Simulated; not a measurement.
## One input on several machines: PBE with gradient, C8H6S2, SMILES c1csc(c1)c1cccs1

Program: an electronic-structure code. No other job shared the machine, and each run was timed once from launch to exit. Hardware: an Arm Neoverse N1 node (56 of its 64 cores, memory capped at 64 GiB); a node with four NVIDIA GB300 Max-Q cards and 144 Grace (Neoverse V2) cores; a node with four NVIDIA GB200 cards and 144 Grace (Neoverse V2) cores; a node with eight NVIDIA H100 80GB cards and 96 AMD EPYC 7R13 cores; an Intel Xeon 6975P-C node (Granite Rapids, 96 cores, 192 hardware threads, 360 GiB). Times and memory are rounded to two significant figures, and ratios are formed from the unrounded values. A row is a single run, so small differences between rows aren't established. System services beside the runs took up to 5 cores (rounded up). Runs with a thread on every core shared the cores with them. Precision is the program's default, which can work at lower precision in parts of a run. Card memory is the largest of readings taken every 0.4 s, so short peaks can be missed, and it isn't given for runs under about 3 s. It shows what a run took, which needn't be the least that it can run in: the program holds more work at once where threads and free memory allow. The program fits or factors the two-electron integrals of a Gaussian basis by default. It has two schemes, and a run can build a set of factors by either or by both: the log gives each set's size, with a bound on the integrals' error for one scheme and none for the other.

Commands are shown without the flags for output files and display.

```
atoms                                                                   : 16
electrons                                                               : 86
basis                                                                   : cc-pvqz
basis functions                                                         : 738
integral factors (in one run; the count can differ a little by machine) : 2346 (no error bound)
```

Input used:

```yaml
crystal:
  periodic: [false, false, false]
  atoms:
    - { symbol: C, position_ang: [-2.8800, -0.5900, 0.5200] }
    - { symbol: C, position_ang: [-3.1900, 0.6900, 0.1300] }
    - { symbol: S, position_ang: [-1.8000, 1.5800, -0.3200] }
    # ... 12 more atoms, left out here ...
    - { symbol: H, position_ang: [3.9300, 1.5200, -0.9600] }
basis:
  gaussian: { orbitals: cc-pvqz }
output: { forces: true }
```

| machine share | command | wall time | stage clocks | outside them | CPU time | SCF iterations | threads | host memory (GiB) | fullest card (GiB) | remarks |
| --- | --- | --- | --- | --- | --- | --- | --- | --- | --- | --- |
| 1 × GB300 | dft run input.yaml --backend cuda --devices 1 | 6.0 s | 5.3 s | 0.71 s | 2.8 min | 26 | 144 | 1.4 | 5.4 |  |
| 1 × H100 | dft run input.yaml --backend cuda --devices 1 | 3.4 s | 2.4 s | 1.1 s | 69 s | 26 | 96 | 1.3 | 9.8 |  |
| 56 threads, Neoverse N1 | taskset -c 8-63 dft run input.yaml --threads 56 --backend cpu --max-ram 64GiB | 5.1 s | 4.9 s | 0.17 s | 2.7 min | 26 | 56 | 3.0 |  |  |
| 96 threads, EPYC 7R13 | dft run input.yaml --backend cpu | 4.1 s | 3.9 s | 0.21 s | 3.7 min | 26 | 96 | 3.3 |  |  |
| 96 threads, Xeon 6975P-C | dft run input.yaml --backend cpu | 2.4 s | 2.3 s | 0.12 s | 2.2 min | 26 | 96 | 3.2 |  | workers unbound |

The stage clocks are the program's own; these runs have one, the mean-field stage. The mean-field stage is one clock over all work up to the reference state: integrals, SCF, the wait for a card to open. It also holds the gradient, which the log begins ahead of the stage's close and which has no clock of its own, so its share isn't known. Outside lie the rest of start-up and exit.

SCF iterations count the mean-field evaluations that the program logged over all starts and steps, those after a first convergence included.

«workers unbound»: the program didn't bind its workers to cores in this run.

The logs of these runs don't tell the arithmetic, which the program chooses by machine, so the machines needn't compute or store alike.

The runs on cards also kept host threads busy (see the CPU time), so differences between cards can come from their hosts too.

Among these rows the slowest by wall time (1 × GB300) takes 2.5 times as long as the fastest (96 threads, Xeon 6975P-C). Up to 31 % of a wall time lies outside the stage clocks (1 × H100), so the wall times show the speed at the clocked work only in part. On the stage clocks alone the slowest (1 × GB300) takes 2.3 times as long as the fastest (96 threads, Xeon 6975P-C, with 1 × H100 within 5 %).

The gap on the stage clocks between 1 × GB300 and 1 × H100 (5.3 s against 2.4 s) wasn't traced. By the logs the two held 2.9 GiB and 8.0 GiB for the integral factors and their scratch space; the logs don't say why these differ.

How long does the same input take on 1 × GB200 (dft run input.yaml --backend cuda --devices 1)?

3.5 s, in 26 SCF iterations, about 1 % more than the time on 1 × H100 (too small a difference for single runs to establish); peak host memory 1.2 GiB, 10 GiB on the fullest card. Of the wall time 2.8 s is on the stage clocks and 0.63 s outside. On the stage clocks alone it is 1.2 times that on 1 × H100 (2.8 s against 2.4 s). The gradient lies inside the mean-field stage and has no clock of its own. The mean-field stage holds the wait for the card to open, which has no clock of its own, so a stage this short says little about the card's speed.
